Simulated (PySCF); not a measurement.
# C₅H₉NSi₂: a tour of settings, part 2 of 2

PySCF 2.14.0. Atoms count from 0. Earlier steps stand in the parts before.

### Step 5. Indirect couplings: PBE0/6-31G*

The job: settings as JSON, then the geometry in Å.

```
{"job": {"kind": "j", "xc": "PBE0", "basis": "6-31G*", "scf": {"conv": 1e-06, "guess": "atom"}}, "charge": 0, "multiplicity": 1}
Si     2.886215     0.211404    -0.667062
Si     1.407073    -0.296685     1.039104
C     -0.370538    -0.122878     0.414758
C     -1.043211    -1.185581    -0.182108
C     -2.332430    -0.999312    -0.651779
N     -2.977436     0.152385    -0.570312
C     -2.345069     1.170799    -0.011750
C     -1.056442     1.086327     0.487854
H      2.719286     1.580881    -1.161776
H      4.273991     0.085141    -0.215827
H      2.729256    -0.675914    -1.822948
H      1.528822    -1.671888     1.543998
H      1.516201     0.587503     2.208331
H     -0.566128    -2.150707    -0.274218
H     -2.881668    -1.808198    -1.117218
H     -2.904369     2.096794     0.034871
H     -0.590551     1.951960     0.936173
```

Level: PBE0/6-31G* indirect spin-spin coupling, non-relativistic, gas phase.

Output:

```text
final grid: 139232 points
cycle   1  E = -828.8891872586  dE =  2.288e+00  |g| = 8.285e-01  |ddm| = 4.378e+00
cycle   2  E = -828.8478620418  dE =  4.133e-02  |g| = 9.387e-01  |ddm| = 2.281e+00
cycle   3  E = -829.0808715007  dE = -2.330e-01  |g| = 1.222e-01  |ddm| = 1.417e+00
cycle   4  E = -829.0835543484  dE = -2.683e-03  |g| = 5.979e-02  |ddm| = 1.488e-01
cycle   5  E = -829.0842898164  dE = -7.355e-04  |g| = 1.802e-02  |ddm| = 6.786e-02
cycle   6  E = -829.0843589822  dE = -6.917e-05  |g| = 8.545e-03  |ddm| = 2.632e-02
cycle   7  E = -829.0843793158  dE = -2.033e-05  |g| = 8.775e-04  |ddm| = 9.424e-03
cycle   8  E = -829.0843795753  dE = -2.595e-07  |g| = 2.107e-04  |ddm| = 1.473e-03
converged SCF energy = -829.0843795753

Indirect spin-spin couplings (Hz)
  i      j    bonds     total        FC       PSO       DSO        SD
  0 Si   1 Si   1     78.328    77.137    -1.414     0.034     2.571
  0 Si   2 C    2     -0.574    -0.823     0.072    -0.015     0.192
  0 Si   3 C    3     -1.610    -1.503    -0.016     0.001    -0.092
  0 Si   4 C    4      1.033     0.979    -0.015     0.018     0.051
  0 Si   5 N    5      0.644     0.585     0.000    -0.010     0.068
  0 Si   6 C    4      1.033     0.979    -0.015     0.018     0.051
  0 Si   7 C    3     -1.609    -1.501    -0.016     0.001    -0.092
  0 Si   8 H    1   -174.687  -174.781     0.753    -0.194    -0.465
  0 Si   9 H    1   -167.407  -167.468     0.708    -0.183    -0.463
  0 Si  10 H    1   -174.616  -174.711     0.753    -0.194    -0.465
  0 Si  11 H    2     -5.831    -5.903    -0.024     0.154    -0.058
  0 Si  12 H    2     -5.823    -5.895    -0.024     0.154    -0.059
  0 Si  13 H    4      0.609     0.613    -0.015    -0.007     0.019
  0 Si  14 H    5     -0.263    -0.306    -0.071     0.101     0.013
  0 Si  15 H    5     -0.263    -0.306    -0.071     0.101     0.013
  0 Si  16 H    4      0.614     0.618    -0.016    -0.007     0.019
  1 Si   2 C    1    -57.201   -56.909     1.125    -0.132    -1.285
  1 Si   3 C    2     -0.936    -0.941     0.027    -0.010    -0.012
  1 Si   4 C    3     -3.760    -3.684    -0.054     0.036    -0.057
  1 Si   5 N    4     -0.445    -0.349    -0.057    -0.017    -0.022
  1 Si   6 C    3     -3.763    -3.688    -0.054     0.036    -0.057
  1 Si   7 C    2     -0.940    -0.945     0.028    -0.010    -0.012
  1 Si   8 H    2     -3.000    -3.086     0.020     0.125    -0.059
  1 Si   9 H    2     -2.988    -2.993    -0.043     0.119    -0.071
  1 Si  10 H    2     -2.979    -3.065     0.020     0.124    -0.059
  1 Si  11 H    1   -172.247  -172.396     0.898    -0.301    -0.449
  1 Si  12 H    1   -172.316  -172.464     0.898    -0.301    -0.449
  1 Si  13 H    3     -5.291    -5.314     0.072    -0.082     0.033
  1 Si  14 H    4     -1.231    -1.276    -0.119     0.179    -0.016
  1 Si  15 H    4     -1.231    -1.276    -0.119     0.179    -0.016
  1 Si  16 H    3     -5.294    -5.317     0.072    -0.082     0.033
  2 C    3 C    1     74.147    79.875    -6.015     0.287         -
  2 C    4 C    2     -4.688    -4.950     0.246     0.016         -
  2 C    5 N    3     -4.117    -2.672    -0.346     0.003    -1.102
  2 C    6 C    2     -4.686    -4.948     0.246     0.016         -
  2 C    7 C    1     74.155    79.883    -6.015     0.287         -
  2 C    8 H    3     -0.338    -0.359    -0.048     0.069         -
  2 C    9 H    3      5.600     5.856     0.000    -0.257         -
  2 C   10 H    3     -0.339    -0.360    -0.048     0.070         -
  2 C   11 H    2     -0.742    -0.563    -0.193     0.014         -
  2 C   12 H    2     -0.726    -0.547    -0.194     0.014         -
  2 C   13 H    2     -0.886     0.295    -1.022    -0.159         -
  2 C   14 H    3      5.487     5.693     0.237    -0.444         -
  2 C   15 H    3      5.487     5.694     0.237    -0.444         -
  2 C   16 H    2     -0.871     0.310    -1.021    -0.159         -
  3 C    4 C    1     77.157    82.864    -5.969     0.262         -
  3 C    5 N    2      2.957     2.840    -0.336     0.014     0.440
  3 C    6 C    3     14.372    13.672     0.694     0.006         -
  3 C    7 C    2     -4.755    -4.777     0.009     0.013         -
  3 C    8 H    4     -0.162    -0.120     0.034    -0.076         -
  3 C   11 H    3      2.249     2.272    -0.172     0.149         -
  3 C   12 H    3      4.479     4.697     0.073    -0.291         -
  3 C   13 H    1    157.613   156.682    -0.136     1.067         -
  3 C   14 H    2      5.373     6.425    -0.750    -0.302         -
  3 C   15 H    4     -3.133    -3.023     0.344    -0.454         -
  3 C   16 H    3      6.182     6.454     0.195    -0.467         -
  4 C    5 N    1     -9.598   -13.981     5.089    -0.097    -0.610
  4 C    6 C    2     -8.232    -8.068    -0.124    -0.041         -
  4 C    7 C    3     14.368    13.667     0.694     0.006         -
  4 C    9 H    5     -0.279    -0.155     0.062    -0.185         -
  4 C   11 H    4     -0.455    -0.415     0.084    -0.125         -
  4 C   12 H    4      0.372     0.505     0.101    -0.235         -
  4 C   13 H    2      0.391     1.579    -0.948    -0.240         -
  4 C   14 H    1    175.234   174.570    -0.391     1.054         -
  4 C   15 H    3     10.150    10.582     0.184    -0.616         -
  4 C   16 H    4     -2.443    -2.364     0.363    -0.442         -
  5 N    6 C    1     -9.602   -13.984     5.089    -0.097    -0.610
  5 N    7 C    2      2.957     2.840    -0.336     0.014     0.440
  5 N   11 H    5     -0.179    -0.246    -0.029     0.083     0.013
  5 N   12 H    5     -0.177    -0.244    -0.029     0.083     0.013
  5 N   13 H    3     -1.078    -1.208    -0.093     0.210     0.012
  5 N   14 H    2     -8.184    -9.321     1.063     0.115    -0.041
  5 N   15 H    2     -8.186    -9.323     1.063     0.115    -0.041
  5 N   16 H    3     -1.078    -1.208    -0.093     0.210     0.012
  6 C    7 C    1     77.131    82.838    -5.969     0.262         -
  6 C    9 H    5     -0.279    -0.155     0.062    -0.185         -
  6 C   11 H    4      0.367     0.501     0.101    -0.234         -
  6 C   12 H    4     -0.449    -0.408     0.084    -0.125         -
  6 C   13 H    4     -2.443    -2.364     0.363    -0.441         -
  6 C   14 H    3     10.150    10.582     0.184    -0.616         -
  6 C   15 H    1    175.225   174.562    -0.391     1.055         -
  6 C   16 H    2      0.382     1.571    -0.948    -0.240         -
  7 C   10 H    4     -0.163    -0.121     0.034    -0.077         -
  7 C   11 H    3      4.477     4.695     0.073    -0.291         -
  7 C   12 H    3      2.252     2.275    -0.172     0.150         -
  7 C   13 H    3      6.179     6.451     0.195    -0.467         -
  7 C   14 H    4     -3.133    -3.023     0.344    -0.453         -
  7 C   15 H    2      5.368     6.420    -0.751    -0.302         -
  7 C   16 H    1    157.610   156.680    -0.137     1.067         -
  8 H    9 H    2     -7.294    -5.721     0.267    -1.840         -
  8 H   10 H    2     -7.156    -5.613     0.224    -1.767         -
  8 H   11 H    3     10.183    11.691     0.335    -1.842         -
  8 H   12 H    3     -1.130    -0.752     0.025    -0.404         -
  8 H   13 H    5     -0.403     0.027     0.168    -0.598         -
  8 H   14 H    6     -0.302    -0.038     0.288    -0.552         -
  8 H   16 H    5      0.409     0.028    -0.312     0.693         -
  9 H   10 H    2     -7.308    -5.736     0.267    -1.839         -
  9 H   11 H    3     -1.399    -1.000     0.029    -0.428         -
  9 H   12 H    3     -1.404    -1.002     0.030    -0.431         -
  9 H   13 H    5     -0.609    -0.105     0.083    -0.587         -
  9 H   14 H    6     -0.261     0.172     0.272    -0.705         -
  9 H   15 H    6     -0.261     0.172     0.272    -0.705         -
  9 H   16 H    5     -0.611    -0.106     0.084    -0.588         -
 10 H   11 H    3     -1.123    -0.747     0.024    -0.400         -
 10 H   12 H    3     10.174    11.682     0.335    -1.843         -
 10 H   13 H    5      0.417     0.031    -0.315     0.700         -
 10 H   15 H    6     -0.302    -0.038     0.288    -0.553         -
 10 H   16 H    5     -0.404     0.026     0.170    -0.600         -
 11 H   12 H    2     -4.563    -3.138     0.093    -1.519         -
 11 H   13 H    4      0.435    -0.342    -0.676     1.453         -
 11 H   14 H    5     -0.153     0.027     0.349    -0.530         -
 11 H   15 H    5     -0.227     0.301     0.526    -1.055         -
 11 H   16 H    4     -0.772     0.158     0.368    -1.297         -
 12 H   13 H    4     -0.772     0.158     0.368    -1.299         -
 12 H   14 H    5     -0.228     0.301     0.526    -1.055         -
 12 H   15 H    5     -0.154     0.026     0.349    -0.529         -
 12 H   16 H    4      0.450    -0.328    -0.677     1.455         -
 13 H   14 H    3      4.568     4.839     0.006    -0.277         -
 13 H   15 H    5      0.630     1.377     1.141    -1.888         -
 14 H   15 H    4     -1.866    -1.007     1.190    -2.049         -
 14 H   16 H    5      0.630     1.377     1.141    -1.888         -
 15 H   16 H    3      4.571     4.842     0.005    -0.276         -
```

It took 94 s on 1 thread, shared host.

The basis is not made for couplings: without tight functions at the nuclei these values are rough.

This run: J(C4,H14) 175.2 Hz, J(Si1,H11) -172.3 Hz, J(Si0,H8) -172.2 Hz (means over like pairs).

### Step 6. Spin-spin couplings: PBE0/6-31G in methanol

Same as in step 5 but for these lines:

```diff
@@ -1,2 +1,2 @@
-{"job": {"kind": "j", "xc": "PBE0", "basis": "6-31G*", "scf": {"conv": 1e-06, "guess": "atom"}}, "charge": 0, "multiplicity": 1}
+{"job": {"kind": "j", "xc": "PBE0", "basis": "6-31G", "solvent": "methanol"}, "charge": 0, "multiplicity": 1}
 Si     2.886215     0.211404    -0.667062
```

Method: PBE0/6-31G indirect spin-spin coupling, non-relativistic, IEF-PCM methanol.

Output:

```text
coarse grid: 15320 points
cycle   1  E = -829.0299682017  dE =  1.177e+00  |g| = 2.776e-01  |ddm| = 4.101e+00
cycle   2  E = -829.0317823877  dE = -1.814e-03  |g| = 2.901e-01  |ddm| = 7.463e-01
cycle   3  E = -829.0528082808  dE = -2.103e-02  |g| = 4.700e-02  |ddm| = 3.409e-01
cycle   4  E = -829.0532405551  dE = -4.323e-04  |g| = 2.048e-02  |ddm| = 5.610e-02
cycle   5  E = -829.0533455849  dE = -1.050e-04  |g| = 3.870e-03  |ddm| = 2.672e-02
cycle   6  E = -829.0533490062  dE = -3.421e-06  |g| = 1.602e-03  |ddm| = 6.139e-03
final grid: 139232 points
cycle   7  E = -828.9680120268  dE = -1.855e-05  |g| = 5.712e-03  |ddm| = 2.227e-02
cycle   8  E = -828.9680102342  dE =  1.793e-06  |g| = 6.273e-03  |ddm| = 1.540e-02
cycle   9  E = -828.9680214296  dE = -1.120e-05  |g| = 1.344e-03  |ddm| = 8.552e-03
cycle  10  E = -828.9680219268  dE = -4.972e-07  |g| = 1.258e-04  |ddm| = 1.627e-03
cycle  11  E = -828.9680219293  dE = -2.458e-09  |g| = 9.041e-05  |ddm| = 2.018e-04
cycle  12  E = -828.9680219310  dE = -1.739e-09  |g| = 1.010e-05  |ddm| = 7.747e-05
cycle  13  E = -828.9680219311  dE = -4.570e-11  |g| = 2.279e-06  |ddm| = 2.155e-05
converged SCF energy = -828.9680219311

Indirect spin-spin couplings (Hz)
  i      j    bonds     total        FC       PSO       DSO        SD
  0 Si   1 Si   1     83.114    82.146    -1.628     0.036     2.561
  0 Si   2 C    2      1.213     0.954     0.080    -0.014     0.193
  0 Si   3 C    3     -2.077    -1.966    -0.016     0.001    -0.095
  0 Si   4 C    4      1.258     1.200    -0.012     0.018     0.052
  0 Si   5 N    5      0.786     0.729    -0.006    -0.009     0.072
  0 Si   6 C    4      1.258     1.200    -0.012     0.018     0.052
  0 Si   7 C    3     -2.075    -1.964    -0.016     0.001    -0.095
  0 Si   8 H    1   -184.524  -184.565     0.577    -0.231    -0.305
  0 Si   9 H    1   -178.052  -178.091     0.563    -0.220    -0.304
  0 Si  10 H    1   -184.422  -184.462     0.577    -0.231    -0.305
  0 Si  11 H    2     -2.296    -2.383    -0.015     0.149    -0.047
  0 Si  12 H    2     -2.298    -2.385    -0.015     0.149    -0.047
  0 Si  13 H    4      0.820     0.828    -0.022    -0.007     0.022
  0 Si  14 H    5     -0.301    -0.363    -0.052     0.101     0.013
  0 Si  15 H    5     -0.302    -0.363    -0.052     0.101     0.013
  0 Si  16 H    4      0.825     0.832    -0.022    -0.007     0.022
  1 Si   2 C    1    -54.942   -54.621     1.063    -0.133    -1.250
  1 Si   3 C    2     -0.148    -0.137     0.018    -0.010    -0.019
  1 Si   4 C    3     -4.041    -3.935    -0.075     0.035    -0.066
  1 Si   5 N    4     -0.575    -0.484    -0.058    -0.016    -0.017
  1 Si   6 C    3     -4.044    -3.938    -0.075     0.035    -0.066
  1 Si   7 C    2     -0.152    -0.142     0.019    -0.010    -0.019
  1 Si   8 H    2      0.826     0.721     0.030     0.120    -0.045
  1 Si   9 H    2     -0.200    -0.346     0.089     0.115    -0.057
  1 Si  10 H    2      0.849     0.744     0.030     0.119    -0.045
  1 Si  11 H    1   -185.185  -185.530     0.981    -0.335    -0.301
  1 Si  12 H    1   -185.272  -185.617     0.981    -0.335    -0.301
  1 Si  13 H    3     -6.038    -5.922    -0.067    -0.083     0.034
  1 Si  14 H    4     -1.041    -1.073    -0.130     0.178    -0.016
  1 Si  15 H    4     -1.042    -1.073    -0.130     0.178    -0.016
  1 Si  16 H    3     -6.040    -5.924    -0.067    -0.083     0.034
  2 C    3 C    1     67.512    73.327    -6.110     0.295         -
  2 C    4 C    2     -6.586    -6.899     0.294     0.019         -
  2 C    5 N    3     -5.109    -3.668    -0.375    -0.000    -1.066
  2 C    6 C    2     -6.584    -6.897     0.294     0.019         -
  2 C    7 C    1     67.521    73.336    -6.110     0.295         -
  2 C    8 H    3     -0.027    -0.082    -0.015     0.070         -
  2 C    9 H    3      6.883     7.137    -0.000    -0.254         -
  2 C   10 H    3     -0.027    -0.082    -0.015     0.070         -
  2 C   11 H    2     -2.863    -2.741    -0.141     0.019         -
  2 C   12 H    2     -2.851    -2.729    -0.141     0.019         -
  2 C   13 H    2     -3.207    -1.950    -1.103    -0.153         -
  2 C   14 H    3      6.352     6.686     0.103    -0.437         -
  2 C   15 H    3      6.353     6.687     0.103    -0.437         -
  2 C   16 H    2     -3.192    -1.935    -1.103    -0.153         -
  3 C    4 C    1     69.325    75.164    -6.108     0.269         -
  3 C    5 N    2      3.950     3.754    -0.236     0.010     0.422
  3 C    6 C    3     15.789    15.098     0.682     0.010         -
  3 C    7 C    2     -6.683    -6.809     0.110     0.016         -
  3 C    8 H    4     -0.223    -0.175     0.027    -0.075         -
  3 C   11 H    3      2.851     2.832    -0.132     0.150         -
  3 C   12 H    3      5.430     5.687     0.030    -0.287         -
  3 C   13 H    1    164.954   163.817     0.051     1.086         -
  3 C   14 H    2      2.873     4.034    -0.867    -0.293         -
  3 C   15 H    4     -3.803    -3.568     0.213    -0.448         -
  3 C   16 H    3      6.900     7.280     0.083    -0.462         -
  4 C    5 N    1     -4.953    -9.477     5.195    -0.108    -0.564
  4 C    6 C    2     -9.104    -8.841    -0.231    -0.032         -
  4 C    7 C    3     15.785    15.093     0.682     0.010         -
  4 C    9 H    5     -0.212    -0.064     0.035    -0.183         -
  4 C   11 H    4     -0.604    -0.539     0.058    -0.123         -
  4 C   12 H    4      0.313     0.493     0.051    -0.231         -
  4 C   13 H    2     -1.087     0.179    -1.028    -0.238         -
  4 C   14 H    1    181.088   180.072    -0.058     1.075         -
  4 C   15 H    3     11.114    11.729    -0.010    -0.605         -
  4 C   16 H    4     -3.104    -2.908     0.239    -0.435         -
  5 N    6 C    1     -4.959    -9.482     5.195    -0.108    -0.564
  5 N    7 C    2      3.950     3.754    -0.236     0.010     0.422
  5 N   11 H    5     -0.202    -0.308     0.014     0.080     0.012
  5 N   12 H    5     -0.200    -0.305     0.014     0.080     0.012
  5 N   13 H    3     -1.398    -1.639     0.024     0.203     0.014
  5 N   14 H    2     -8.144    -9.336     1.084     0.109    -0.002
  5 N   15 H    2     -8.144    -9.336     1.084     0.110    -0.002
  5 N   16 H    3     -1.398    -1.639     0.024     0.203     0.014
  6 C    7 C    1     69.301    75.141    -6.109     0.269         -
  6 C    9 H    5     -0.212    -0.064     0.035    -0.183         -
  6 C   11 H    4      0.309     0.489     0.051    -0.231         -
  6 C   12 H    4     -0.597    -0.532     0.058    -0.123         -
  6 C   13 H    4     -3.105    -2.909     0.239    -0.435         -
  6 C   14 H    3     11.114    11.728    -0.010    -0.605         -
  6 C   15 H    1    181.076   180.060    -0.058     1.075         -
  6 C   16 H    2     -1.093     0.173    -1.029    -0.237         -
  7 C   10 H    4     -0.224    -0.176     0.027    -0.075         -
  7 C   11 H    3      5.430     5.687     0.030    -0.286         -
  7 C   12 H    3      2.854     2.835    -0.132     0.151         -
  7 C   13 H    3      6.898     7.277     0.083    -0.462         -
  7 C   14 H    4     -3.803    -3.567     0.213    -0.448         -
  7 C   15 H    2      2.870     4.031    -0.868    -0.293         -
  7 C   16 H    1    164.946   163.810     0.050     1.086         -
  8 H    9 H    2    -11.489    -9.928     0.188    -1.748         -
  8 H   10 H    2    -10.990    -9.466     0.152    -1.676         -
  8 H   11 H    3     11.925    13.551     0.185    -1.812         -
  8 H   12 H    3     -0.381    -0.024     0.024    -0.381         -
  8 H   13 H    5     -0.425     0.052     0.113    -0.590         -
  8 H   14 H    6     -0.406    -0.041     0.181    -0.547         -
  8 H   16 H    5      0.539     0.040    -0.192     0.691         -
  9 H   10 H    2    -11.507    -9.948     0.188    -1.747         -
  9 H   11 H    3     -0.754    -0.368     0.019    -0.405         -
  9 H   12 H    3     -0.761    -0.373     0.020    -0.408         -
  9 H   13 H    5     -0.556    -0.032     0.053    -0.578         -
  9 H   14 H    6     -0.362     0.163     0.174    -0.698         -
  9 H   15 H    6     -0.361     0.163     0.174    -0.698         -
  9 H   16 H    5     -0.559    -0.033     0.054    -0.579         -
 10 H   11 H    3     -0.370    -0.016     0.024    -0.378         -
 10 H   12 H    3     11.917    13.544     0.185    -1.812         -
 10 H   13 H    5      0.548     0.044    -0.195     0.699         -
 10 H   15 H    6     -0.407    -0.041     0.182    -0.548         -
 10 H   16 H    5     -0.427     0.051     0.114    -0.591         -
 11 H   12 H    2     -7.860    -6.486     0.058    -1.432         -
 11 H   13 H    4      0.506    -0.518    -0.430     1.453         -
 11 H   14 H    5     -0.242     0.044     0.237    -0.524         -
 11 H   15 H    5     -0.394     0.322     0.330    -1.045         -
 11 H   16 H    4     -1.004     0.044     0.231    -1.280         -
 12 H   13 H    4     -1.006     0.044     0.231    -1.281         -
 12 H   14 H    5     -0.395     0.321     0.330    -1.046         -
 12 H   15 H    5     -0.243     0.043     0.237    -0.523         -
 12 H   16 H    4      0.523    -0.502    -0.430     1.456         -
 13 H   14 H    3      6.055     6.315    -0.003    -0.258         -
 13 H   15 H    5      0.481     1.689     0.670    -1.878         -
 13 H   16 H    4     -0.671     0.536     0.663    -1.870         -
 14 H   15 H    4     -2.654    -1.234     0.620    -2.039         -
 14 H   16 H    5      0.481     1.689     0.670    -1.878         -
 15 H   16 H    3      6.059     6.319    -0.003    -0.257         -
```

It took 66 s on 1 thread, shared host.

This basis has no tight s functions, so the Fermi-contact terms are rough.

This run: J(Si1,H11) -185.2 Hz, J(Si0,H8) -182.3 Hz, J(C4,H14) 181.1 Hz (means over like pairs).

### Step 7. Side by side: spin-spin couplings

Couplings (Hz), each a mean over the pairs like the one named, with basis size and wall time:

```
                   run  Si1–H11  Si0–H8  C4–H14  C3–H13  Si0–Si1  C3–C4  C2–C3  functions     time
          OLYP/pcseg-1   -189.8  -189.3   170.3   152.6     85.4   65.4   60.2        165  1.9 min
           PBE0/6-31G*   -172.3  -172.2   175.2   157.6     78.3   77.1   74.2        138     94 s
PBE0/6-31G in methanol   -185.2  -182.3   181.1   164.9     83.1   69.3   67.5         98     66 s
```

### Step 8. Outcome

What follows sums up all 2 parts.

| quantity | value |
| --- | --- |
| shieldings of C, H, Si (X3LYP/6-31++G**, dichloromethane, a mean where the table joins atoms) | C4 50.6, C2 52.6, C3 68.9, H14 23.1, H13 23.9, H11 27.4, H8 28.5, Si1 452.9 ppm and more |
| largest coupling of the table (OLYP/pcseg-1) | ¹J(Si,H) Si1–H11, -189.8 Hz |
| range of J(Si1,H11), mean over like pairs | -189.8 to -172.3 Hz |
| property runs in this session | 5, of which 1 failed and 0 gave unsound results |

What this shows: Single values in the summary come from the first run of each kind that ended normally (X3LYP/6-31++G**; OLYP/pcseg-1), which need not be the best level. At X3LYP/6-31++G**: Shielding is most anisotropic at N5 (span 598 ppm, paramagnetic term -362 ppm). NICS(1)zz of -28 ppm above the planar ring from C2 marks a diatropic (aromatic) ring current. Of the pairs tabulated at OLYP/pcseg-1, Si1–H11 (mean over like pairs) couples most strongly (-189.8 Hz; Fermi contact -189.9 Hz). Couplings across rotatable bonds belong to this one conformer; where others are populated, the observed values are averages. The coupling Si1–H11, as a mean over pairs of its kind, runs from -189.8 Hz (OLYP/pcseg-1) to -172.3 Hz (PBE0/6-31G*). Couplings from bases without tight functions are rough.
